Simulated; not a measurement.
# BeAg (element-swapped structure): how the settings move a single-point run

Aim: see which settings change the result for BeAg (element-swapped structure), by how much, and at what cost.

Program: an electronic-structure code. Level of theory: reference: DFT PBE, plane waves, PAW, scalar-relativistic, no spin polarisation. These are calculated values, not measurements.

### Step 1. The system as given

Symmetry: Pm-3m, No. 221, cubic system. The conventional cell has a = 3.068 Å, b = 3.068 Å, c = 3.068 Å, α = 90.00°, β = 90.00°, γ = 90.00°. Around Ag (site symmetry m-3m) lie 8 Be at 2.66 Å. Be (site symmetry m-3m) has 8 Ag at 2.66 Å as nearest neighbours.

Coordinates:

```cif
data_structure
_symmetry_space_group_name_H-M 'P 1'
_symmetry_Int_Tables_number 1
_cell_length_a 3.0676
_cell_length_b 3.0676
_cell_length_c 3.0676
_cell_angle_alpha 90.000
_cell_angle_beta 90.000
_cell_angle_gamma 90.000
_cell_volume 28.87
loop_
_atom_site_label
_atom_site_type_symbol
_atom_site_fract_x
_atom_site_fract_y
_atom_site_fract_z
_atom_site_occupancy
Ag1 Ag 0.00000 0.00000 0.00000 1
Be1 Be 0.50000 0.50000 0.50000 1
```

### Step 2. The reference run

File input.yaml:

```yaml
crystal:
  lattice:
    - [3.067571, 0.0, 0.0]
    - [0.0, 3.067571, 0.0]
    - [0.0, 0.0, 3.067571]
  atoms:
    - { symbol: Ag, position: [0.0, 0.0, 0.0] }
    - { symbol: Be, position: [0.5, 0.5, 0.5] }
  symmetry: { tolerance: 0.0003 }
kpoints:
  mp_grid: { grid: [6, 6, 6], shift: [0, 0, 0] }
magnetization:
  spin_polarized: false
scf:
  occupations: { method: fermi_dirac, width: 0.0205 }
hamiltonian:
  pseudopotentials: { kind: paw }
  xc: pbe
basis:
  ecutwfc: 420
output:
  forces: true
  stress: true
  eigenvalues: true
```

On the command line:

```bash
> dft run input.yaml --threads 1 --pin off --max-ram 2560MiB --backend cpu --events-out ev --progress --plain --runs-dir out
```

What it wrote, cut to the lines that bear on the results:

```text
Warning: RAYON_NUM_THREADS=1 ignored (pool sized by the plan → 1); use --threads N
[...]
Pseudopotentials: kind: paw
Pseudopotential: Ag, paw, valence charge 19, recommended cutoff 420 eV (normal), Ag.paw
Pseudopotential: Be, paw, valence charge 2, recommended cutoff 420 eV (normal), Be.paw
Functional definition: PBE
[...]
Crystal: 2 atoms, lattice volume = 28.866 Å³
Basis set: ecut = 420 eV, 587 PW (Γ), exchange–correlation on 48×48×48 points (8 copies of the dense FFT grid, shifted against one another)
Bands: 15, of which v1, the nominal top of the filled ones, is band 11 counted from 1 (10 counted from 0)
Symmetry: 48 space group operations
Space group: Pm-3m (ITA 221), of the structure as read, at distance tolerance 9.2e-4 Å
k-points: 20 of 216
[...]
SCF iter   1: F=—  HF=-7682.821830 eV  |F-HF|=—  |Δ(HF+E_count)|=         —  Δρ=2.50e-3  dr2=1.40e-3  ethr=1.77e-3  ⟨swp⟩=5.8  Hψ=1552  notcnv=0
[...]
SCF iter   6: F=-7682.821642 eV  HF=-7682.821642 eV  |F-HF|=1.55e-11  |Δ(HF+E_count)|=   6.63e-9  Δρ=3.94e-7  dr2=1.21e-11  ethr=3.71e-11  ⟨swp⟩=2.5  Hψ=1005  notcnv=0
[...]
SCF converged after 6 iterations
Free energy (F): -7682.821642 eV
[...]
E sigma→0 (E₀):  -7682.821314 eV
Entropy (-TS):   -0.000657 eV (-0.328 meV/atom)
Fermi energy:    12.485170 eV
[...]
--- Forces (eV/Å), atoms counted from 1 ---
  atom   1  Ag    -0.00000000     0.00000000     0.00000000
  atom   2  Be    -0.00000000     0.00000000     0.00000000
[...]
--- Stress (GPa, compression-positive) ---
      -10.966221       0.000000       0.000000
       -0.000000     -10.966221       0.000000
        0.000000       0.000000     -10.966221
  P = ⅓ Tr σ = -10.9662 GPa (-109.662 kbar)
--- Band table (eV; the first three rows and the last of 20) ---
  k-point 0: bands = ["-80.1806", "-43.6105", "-43.6105", "-43.6105", "3.8256", "6.5381", "6.5381", "8.1627", "8.1627", "8.1627", "16.7376", "16.7376", "16.7376", "23.6273", "23.6273"]
[...]
```

Run time: 0.71 s. Hardware: 1 thread of an Arm CPU, shared host; peak memory 0.26 GiB.

### Step 3. Variant: mp_grid.grid [8, 8, 8], xc pbesol

input.yaml, as its differences from that of step 2:

```diff
@@ -10,3 +10,3 @@
 kpoints:
-  mp_grid: { grid: [6, 6, 6], shift: [0, 0, 0] }
+  mp_grid: { grid: [8, 8, 8], shift: [0, 0, 0] }
 magnetization:
@@ -17,3 +17,3 @@
   pseudopotentials: { kind: paw }
-  xc: pbe
+  xc: pbesol
 basis:
```

On the command line:

```bash
> dft run input.yaml --threads 1 --pin off --max-ram 2560MiB --backend cpu --events-out ev --progress --plain --runs-dir out
```

What it wrote, cut to the lines that bear on the results:

```text
Warning: RAYON_NUM_THREADS=1 ignored (pool sized by the plan → 1); use --threads N
[...]
[... 3 set-up lines as earlier in the session ...]
Functional definition: PBEsol
[...]
Crystal: 2 atoms, lattice volume = 28.866 Å³
Basis set: ecut = 420 eV, 587 PW (Γ), exchange–correlation on 48×48×48 points (8 copies of the dense FFT grid, shifted against one another)
Bands: 15, of which v1, the nominal top of the filled ones, is band 11 counted from 1 (10 counted from 0)
[... 2 set-up lines as earlier in the session ...]
k-points: 35 of 512
[...]
SCF iter   1: F=—  HF=-7612.188419 eV  |F-HF|=—  |Δ(HF+E_count)|=         —  Δρ=7.70e-3  dr2=1.41e-2  ethr=1.77e-3  ⟨swp⟩=5.9  Hψ=2688  notcnv=0
[...]
SCF iter   6: F=-7612.184367 eV  HF=-7612.184367 eV  |F-HF|=6.00e-11  |Δ(HF+E_count)|=   8.48e-8  Δρ=3.16e-6  dr2=1.20e-9  ethr=4.76e-10  ⟨swp⟩=5.6  Hψ=2044  notcnv=0
[...]
SCF converged after 6 iterations
Free energy (F): -7612.184367 eV
[...]
E sigma→0 (E₀):  -7612.182501 eV
Entropy (-TS):   -0.003732 eV (-1.866 meV/atom)
Fermi energy:    12.057734 eV
[...]
--- Forces (eV/Å), atoms counted from 1 ---
  atom   1  Ag    -0.00000000     0.00000000     0.00000000
  atom   2  Be     0.00000000     0.00000000     0.00000000
[...]
--- Stress (GPa, compression-positive) ---
      -14.672476      -0.000000       0.000000
       -0.000000     -14.672476       0.000000
       -0.000000       0.000000     -14.672476
  P = ⅓ Tr σ = -14.6725 GPa (-146.725 kbar)
--- Band table (eV; the first three rows and the last of 35) ---
  k-point 0: bands = ["-80.1717", "-43.6285", "-43.6285", "-43.6285", "3.6856", "6.4382", "6.4382", "8.0822", "8.0822", "8.0822", "16.6403", "16.6403", "16.6403", "23.5203", "23.5203"]
[...]
```

It took 1.1 s on 1 thread of an Arm CPU, shared host; peak memory 0.27 GiB.

After a change of functional the difference of the totals has no physical meaning; the pressure goes from -11.0 to -14.7 GPa. The k-point mesh changed too.

### Step 4. Changed: occupations.method gaussian, occupations.width 0.05, scf.algorithm density_mixing, ecutrho_ratio 4

input.yaml, as its differences from that of step 2:

```diff
@@ -14,3 +14,4 @@
 scf:
-  occupations: { method: fermi_dirac, width: 0.0205 }
+  occupations: { method: gaussian, width: 0.05 }
+  algorithm: density_mixing
 hamiltonian:
@@ -20,2 +21,3 @@
   ecutwfc: 420
+  ecutrho_ratio: 4
 output:
```

On the command line:

```bash
> dft run input.yaml --threads 1 --pin off --max-ram 2560MiB --backend cpu --events-out ev --progress --plain --runs-dir out
```

What it wrote, cut to the lines that bear on the results:

```text
Warning: RAYON_NUM_THREADS=1 ignored (pool sized by the plan → 1); use --threads N
[...]
[... 4 set-up lines as earlier in the session ...]
[...]
Crystal: 2 atoms, lattice volume = 28.866 Å³
Basis set: ecut = 420 eV, 587 PW (Γ), exchange–correlation on 48×48×48 points (8 copies of the dense FFT grid, shifted against one another)
Bands: 15, of which v1, the nominal top of the filled ones, is band 11 counted from 1 (10 counted from 0)
[... 2 set-up lines as earlier in the session ...]
k-points: 20 of 216
[...]
SCF iter   1: F=—  HF=-7682.821779 eV  |F-HF|=—  |Δ(HF+E_count)|=         —  Δρ=2.50e-3  dr2=1.40e-3  ethr=1.77e-3  ⟨swp⟩=5.3  Hψ=1540  notcnv=0
[...]
SCF iter   6: F=-7682.821591 eV  HF=-7682.821591 eV  |F-HF|=1.27e-11  |Δ(HF+E_count)|=   6.28e-9  Δρ=3.93e-7  dr2=1.11e-11  ethr=3.70e-11  ⟨swp⟩=2.7  Hψ=1030  notcnv=0
[...]
SCF converged after 6 iterations
Free energy (F): -7682.821591 eV
[...]
E sigma→0 (E₀):  -7682.821289 eV
Entropy (-TS):   -0.000602 eV (-0.301 meV/atom)
Fermi energy:    12.485460 eV
[...]
--- Forces (eV/Å), atoms counted from 1 ---
  atom   1  Ag    -0.00000000     0.00000000     0.00000000
  atom   2  Be     0.00000000    -0.00000000     0.00000000
[...]
--- Stress (GPa, compression-positive) ---
      -10.966247      -0.000000       0.000000
        0.000000     -10.966247       0.000000
        0.000000       0.000000     -10.966247
  P = ⅓ Tr σ = -10.9662 GPa (-109.662 kbar)
--- Band table (eV; the first three rows and the last of 20) ---
  k-point 0: bands = ["-80.1806", "-43.6105", "-43.6105", "-43.6105", "3.8256", "6.5381", "6.5381", "8.1627", "8.1627", "8.1627", "16.7376", "16.7376", "16.7376", "23.6273", "23.6273"]
[...]
```

Wall time 0.7 s (1 thread of an Arm CPU, shared host); peak memory 0.26 GiB.

Changing the smearing and solver hardly moves the energy: 0.0 meV/atom.

### Step 5. Changed: mp_grid.grid [5, 5, 5], preconditioner none

input.yaml, as its differences from that of step 2:

```diff
@@ -10,3 +10,3 @@
 kpoints:
-  mp_grid: { grid: [6, 6, 6], shift: [0, 0, 0] }
+  mp_grid: { grid: [5, 5, 5], shift: [0, 0, 0] }
 magnetization:
@@ -15,2 +15,3 @@
   occupations: { method: fermi_dirac, width: 0.0205 }
+  mixing: { preconditioner: none }
 hamiltonian:
@@ -24 +25,5 @@
   eigenvalues: true
+  write_density: true
+  write_potential: true
+  elf: true
+  volumetric_format: npy
```

On the command line:

```bash
> dft run input.yaml --threads 1 --pin off --max-ram 2560MiB --backend cpu --events-out ev --progress --plain --runs-dir out
```

What it wrote, cut to the lines that bear on the results:

```text
Warning: RAYON_NUM_THREADS=1 ignored (pool sized by the plan → 1); use --threads N
[...]
[... 4 set-up lines as earlier in the session ...]
[...]
Crystal: 2 atoms, lattice volume = 28.866 Å³
Basis set: ecut = 420 eV, 587 PW (Γ), exchange–correlation on 48×48×48 points (8 copies of the dense FFT grid, shifted against one another)
Bands: 15, of which v1, the nominal top of the filled ones, is band 11 counted from 1 (10 counted from 0)
[... 2 set-up lines as earlier in the session ...]
k-points: 10 of 125
[...]
SCF iter   1: F=—  HF=-7682.855056 eV  |F-HF|=—  |Δ(HF+E_count)|=         —  Δρ=1.55e-3  dr2=2.44e-4  ethr=1.77e-3  ⟨swp⟩=5.9  Hψ=762  notcnv=0
[...]
SCF iter   6: F=-7682.855259 eV  HF=-7682.855259 eV  |F-HF|=6.37e-11  |Δ(HF+E_count)|=   4.12e-9  Δρ=5.69e-7  dr2=1.16e-10  ethr=7.08e-11  ⟨swp⟩=5.6  Hψ=777  notcnv=0
[...]
SCF converged after 6 iterations
Free energy (F): -7682.855259 eV
[...]
E sigma→0 (E₀):  -7682.853535 eV
Entropy (-TS):   -0.003449 eV (-1.724 meV/atom)
Fermi energy:    12.507006 eV
[...]
--- Forces (eV/Å), atoms counted from 1 ---
  atom   1  Ag    -0.00000000    -0.00000000    -0.00000000
  atom   2  Be     0.00000000    -0.00000000    -0.00000000
[...]
--- Stress (GPa, compression-positive) ---
       -9.953198       0.000000       0.000000
        0.000000      -9.953198       0.000000
        0.000000       0.000000      -9.953198
  P = ⅓ Tr σ = -9.9532 GPa (-99.532 kbar)
--- Band table (eV; the first three rows and the last of 10) ---
  k-point 0: bands = ["-80.1231", "-43.5565", "-43.5565", "-43.5565", "3.8268", "6.5737", "6.5737", "8.2033", "8.2033", "8.2033", "16.7358", "16.7358", "16.7358", "23.6340", "23.6340"]
[...]
```

It took 0.62 s on 1 thread of an Arm CPU, shared host; peak memory 0.25 GiB.

Changing the k-point mesh and mixing moves the energy by -16.8 meV/atom, and the pressure goes from -11.0 to -10.0 GPa. The energy is not variational in the mesh, so the sign tells nothing. Of the settings changed, the mesh is the one that moves energies this far. These settings are too coarse to quote as the system's properties.

### Step 6. Changing settings: chi_scale 0.1, pseudopotentials.kind nc, pseudopotentials.accuracy standard, accuracy medium

input.yaml, as its differences from that of step 2:

```diff
@@ -15,4 +15,5 @@
   occupations: { method: fermi_dirac, width: 0.0205 }
+  initial_density: { chi_scale: 0.1 }
 hamiltonian:
-  pseudopotentials: { kind: paw }
+  pseudopotentials: { kind: nc, accuracy: standard }
   xc: pbe
@@ -24 +25,6 @@
   eigenvalues: true
+  write_density: true
+  write_potential: true
+  elf: true
+  volumetric_format: npy
+accuracy: medium
```

On the command line:

```bash
> dft run input.yaml --threads 1 --pin off --max-ram 2560MiB --backend cpu --events-out ev --progress --plain --runs-dir out
```

What it wrote, cut to the lines that bear on the results:

```text
Warning: basis.ecutwfc = 420 eV is below the records' recommended 1197.300995 eV, and the density's cutoff is lower with it unless basis.ecutrho_ratio is high enough to keep the records' density cutoff: compare with a run at a higher cutoff
Warning: RAYON_NUM_THREADS=1 ignored (pool sized by the plan → 1); use --threads N
[...]
Pseudopotentials: kind: nc
Pseudopotential: Ag, nc, valence charge 19, recommended cutoff 1115.666836 eV (normal), Ag.nc.paw (PseudoDojo's, or run here from an input of PseudoDojo's; its table is named by hamiltonian.pseudopotentials.accuracy)
Pseudopotential: Be, nc, valence charge 4, recommended cutoff 1197.300995 eV (normal), Be.nc.paw (PseudoDojo's, or run here from an input of PseudoDojo's; its table is named by hamiltonian.pseudopotentials.accuracy)
[... 1 set-up line as earlier in the session ...]
[...]
Crystal: 2 atoms, lattice volume = 28.866 Å³
Basis set: ecut = 420 eV, 587 PW (Γ), exchange–correlation on 48×48×48 points (8 copies of the dense FFT grid, shifted against one another)
[...]
k-points: 20 of 216
[...]
SCF iter   1: F=—  HF=-4560.811317 eV  |F-HF|=—  |Δ(HF+E_count)|=         —  Δρ=3.88e-1  dr2=2.71e1  ethr=3.10e-3  ⟨swp⟩=6.2  Hψ=1972  notcnv=0
[...]
SCF iter  10: F=-4554.325373 eV  HF=-4554.325373 eV  |F-HF|=5.61e-9  |Δ(HF+E_count)|=   6.06e-8  Δρ=7.60e-6  dr2=9.68e-9  ethr=4.03e-10  ⟨swp⟩=6.5  Hψ=1819  notcnv=0
[...]
SCF converged after 10 iterations
Free energy (F): -4554.325373 eV
[...]
E sigma→0 (E₀):  -4554.325045 eV
Entropy (-TS):   -0.000657 eV (-0.329 meV/atom)
Fermi energy:    13.006458 eV
[...]
--- Forces (eV/Å), atoms counted from 1 ---
  atom   1  Ag     0.00000000    -0.00000000     0.00000000
  atom   2  Be     0.00000000    -0.00000000    -0.00000000
[...]
--- Stress (GPa, compression-positive) ---
      -18.191436      -0.000000       0.000000
        0.000000     -18.191436       0.000000
        0.000000       0.000000     -18.191436
  P = ⅓ Tr σ = -18.1914 GPa (-181.914 kbar)
--- Band table (eV; the first three rows and the last of 20) ---
  k-point 0: bands = ["-86.9182", "-82.4462", "-47.4976", "-47.4976", "-47.4976", "4.6454", "6.9023", "6.9023", "8.4543", "8.4543", "8.4543", "16.9321", "16.9321", "16.9321", "24.3702", "24.3702"]
[...]
```

It took 0.98 s on 1 thread of an Arm CPU, shared host; peak memory 0.23 GiB.

Total energies don't compare across a change of potentials; the pressure goes from -11.0 to -18.2 GPa. The accuracy level changed too. The cutoff is far under what these potentials recommend, so these values carry a basis error that can be large.

### Step 7. All runs together

```tsv
run	ending	energy change	pressure (GPa)	gap (eV)	force (eV/Å)	cycles	time
reference	converged	0	-11.0	0.00	0.00	6	0.71 s
1: mp_grid.grid [8, 8, 8], xc pbesol	converged	not comparable	-14.7	0.00	0.00	6	1.1 s
2: occupations.method gaussian, occupations.width 0.05, scf.algorithm density_mixing, ecutrho_ratio 4	converged	0.0 meV/atom (σ→0)	-11.0	0.00	0.00	6	0.7 s
3: mp_grid.grid [5, 5, 5], preconditioner none	converged	-16.8 meV/atom	-10.0	0.00	0.00	6	0.62 s
4: chi_scale 0.1, pseudopotentials.kind nc, pseudopotentials.accuracy standard, accuracy medium	converged	not comparable	-18.2	0.00	0.00	10	0.98 s
```

Times don't compare one to one where runs were asked for different outputs or read a saved state (see the inputs); cycles may leave out searches for a lower state.

Residual by cycle in the longest SCF loop of each run; runs are numbered as in the table. The quantity is the density residual dr2, in eV.

```tsv
cycle	reference	run 1	run 2	run 3	run 4
1	0.0014	0.0141	0.0014	2.4e-4	27.1
2	5.7e-4	0.00638	5.7e-4	6.9e-5	10.4
3	2.5e-5	2.8e-4	2.5e-5	5.8e-5	0.557
4	1.7e-6	4.8e-6	1.7e-6	7.4e-7	0.908
5	7.8e-9	3.2e-7	7.8e-9	1.5e-8	0.349
6	1.2e-11	1.2e-9	1.1e-11	1.2e-10	0.0402
7	-	-	-	-	7.7e-4
8	-	-	-	-	9.6e-6
9	-	-	-	-	9.3e-8
10	-	-	-	-	9.7e-9
```

Run 4 ran under the cutoff that the potentials recommend, as the log warns, so basis error is mixed into its values, and swamps them where the cutoff is far short.

Caveats on the reference run: it is run without spin, though an odd electron count or open d shells could carry moments; its mesh is coarse for a cell with so small a gap or none; the structure is made up and not relaxed.
